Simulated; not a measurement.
**C2H7BO (SMILES CBOC) at B3LYP/cc-pVDZ**

What is the vertical singlet–triplet gap of C2H7BO at B3LYP/cc-pVDZ? 

Program for the calculation: unnamed code.

62 further runs of the same task are left out: 62 set aside as unsound or not needed. Runs told in other sessions of the task aren't counted.

## 1. Starting point

C2H7BO: 11 atoms, total charge 0, spin state singlet. SMILES: `CBOC`. Geometry: relaxed at PBE0-D4/def2-TZVP. This is one conformer, not always the lowest.

Bond lengths: C1–B2 1.560 Å, B2–O3 1.348 Å, O3–C4 1.411 Å, C1–H5 1.091 Å, C1–H6 1.096 Å, C1–H7 1.096 Å, B2–H8 1.208 Å, C4–H9 1.092 Å, C4–H10 1.094 Å, C4–H11 1.092 Å. Some angles: C1–B2–O3 119.6°, B2–O3–C4 122.3°, C1–B2–H8 122.0°, O3–B2–H8 118.4°, B2–C1–H5 113.4°, B2–C1–H6 110.3°, B2–C1–H7 110.1°, O3–C4–H9 109.0°, O3–C4–H10 111.4°, O3–C4–H11 109.1°.

## 2. The energy at B3LYP/cc-pVDZ

Contents of job.yaml:

```yaml
crystal:
  periodic: [false, false, false]
  atoms:
    - {symbol: C, position_ang: [-1.306200, 1.341700, -0.364700]}
    - {symbol: B, position_ang: [-0.434700, 0.206700, 0.257100]}
    - {symbol: O, position_ang: [0.626600, -0.267100, -0.425200]}
    - {symbol: C, position_ang: [1.454400, -1.289700, 0.083900]}
    - {symbol: H, position_ang: [-0.966000, 1.657000, -1.352600]}
    - {symbol: H, position_ang: [-2.351400, 1.021300, -0.437600]}
    - {symbol: H, position_ang: [-1.315700, 2.214600, 0.297900]}
    - {symbol: H, position_ang: [-0.678700, -0.268200, 1.340800]}
    - {symbol: H, position_ang: [1.446400, -2.133000, -0.610100]}
    - {symbol: H, position_ang: [1.113800, -1.626100, 1.067400]}
    - {symbol: H, position_ang: [2.476800, -0.914200, 0.163700]}
basis:
  gaussian: {orbitals: cc-pVDZ}
hamiltonian: {xc: {name: B3LYP}}
accuracy: high
output: {orbitals: {seedname: orbitals}}
```

Run with:

```bash
$ dft run job.yaml --threads 1 --pin off --max-ram 3480MiB --events-out events.jsonl --progress --plain --runs-dir runs
```

Standard output:

```text
Warning: RAYON_NUM_THREADS=1 ignored (pool sized by the plan → 1); use --threads N
Functional definition: B3LYP
  name "B3LYP"
  parameter a0 = 0.2
  parameter ax = 0.72
  parameter ac = 0.81
  exchange = (1 - a0 - ax)*slater_x + ax*b88_x + a0*exact_x
  correlation = (1 - ac)*vwn_rpa_c + ac*lyp_c
2200 factors; integrals over basis functions are off by at most 4.8e-9 eV
mean field evaluation 1: about -4905.6874 eV, gradient 5.7e1 eV
mean field evaluation 2: about -4901.1960 eV, gradient 7.3e1 eV
mean field evaluation 4: about -4913.0078 eV, gradient 2.8e0 eV
mean field evaluation 8: about -4913.0200 eV, gradient 1.2e-1 eV
mean field evaluation 16: about -4913.0200 eV, gradient 3.6e-6 eV
mean field -4913.02000765 eV, -180.5501551165 hartree, gradient 5.2e-8 eV, S^2 0.000000; 0 other end points of the search recorded, 0 dependent functions left out
reference -4913.02005106 eV, -180.5501567118 hartree; 16, 16 occupied and 75, 75 virtual orbitals, 2200 factors
Total energy: -4913.02005106 eV, -180.5501567118 hartree
```

Hardware: 1 thread of Arm Neoverse V2, shared host; peak memory 0.29 GiB.

## 3. The triplet

Contents of input.yaml:

```yaml
crystal:
  periodic: [false, false, false]
  atoms:
    - symbol: C
      position_ang: [-1.306200, 1.341700, -0.364700]
    - symbol: B
      position_ang: [-0.434700, 0.206700, 0.257100]
    - symbol: O
      position_ang: [0.626600, -0.267100, -0.425200]
    - symbol: C
      position_ang: [1.454400, -1.289700, 0.083900]
    - symbol: H
      position_ang: [-0.966000, 1.657000, -1.352600]
    - symbol: H
      position_ang: [-2.351400, 1.021300, -0.437600]
    - symbol: H
      position_ang: [-1.315700, 2.214600, 0.297900]
    - symbol: H
      position_ang: [-0.678700, -0.268200, 1.340800]
    - symbol: H
      position_ang: [1.446400, -2.133000, -0.610100]
    - symbol: H
      position_ang: [1.113800, -1.626100, 1.067400]
    - symbol: H
      position_ang: [2.476800, -0.914200, 0.163700]
basis:
  gaussian: {orbitals: cc-pVDZ}
magnetization: {spin_polarized: true, initial_magnetization: 2}
hamiltonian: {xc: {name: B3LYP}}
accuracy: high
output: {orbitals: {seedname: orbitals}}
```

Run with:

```bash
$ dft run input.yaml --threads 1 --pin off --max-ram 3480MiB --events-out events.jsonl --progress --plain --runs-dir runs
```

Standard output:

```text
Warning: RAYON_NUM_THREADS=1 ignored (pool sized by the plan → 1); use --threads N
[... 7 set-up lines as earlier in the session ...]
2200 factors; integrals over basis functions are off by at most 4.8e-9 eV
mean field evaluation 1: about -4899.6962 eV, gradient 3.7e1 eV
mean field evaluation 2: about -4894.5863 eV, gradient 4.5e1 eV
mean field evaluation 4: about -4906.3894 eV, gradient 5.5e0 eV
mean field evaluation 8: about -4906.7114 eV, gradient 6.3e-1 eV
mean field evaluation 16: about -4906.7140 eV, gradient 1.9e-3 eV
mean field evaluation 32: about -4906.7140 eV, gradient 1.5e-7 eV
mean field -4906.71404246 eV, -180.3184151701 hartree, gradient 5.4e-8 eV, S^2 2.003913; 2 other end points of the search recorded, 0 dependent functions left out
reference -4906.71408705 eV, -180.3184168088 hartree; 17, 15 occupied and 74, 76 virtual orbitals, 2200 factors
Total energy: -4906.71408705 eV, -180.3184168088 hartree
```


## 4. Outcome

At B3LYP/cc-pVDZ:

```
                                        quantity          value
                           singlet: total energy  -180.55016 Eh
                            singlet: HOMO energy       -7.98 eV
                            singlet: LUMO energy        0.30 eV
                          singlet: HOMO–LUMO gap        8.29 eV
                           triplet: total energy  -180.31842 Eh
     triplet: HOMO energy (highest over α and β)       -1.78 eV
                                   triplet: ⟨S²⟩          2.004
vertical energy of the triplet above the singlet       6.306 eV
```

At this shape the triplet lies 6.31 eV (145 kcal/mol) above the singlet.
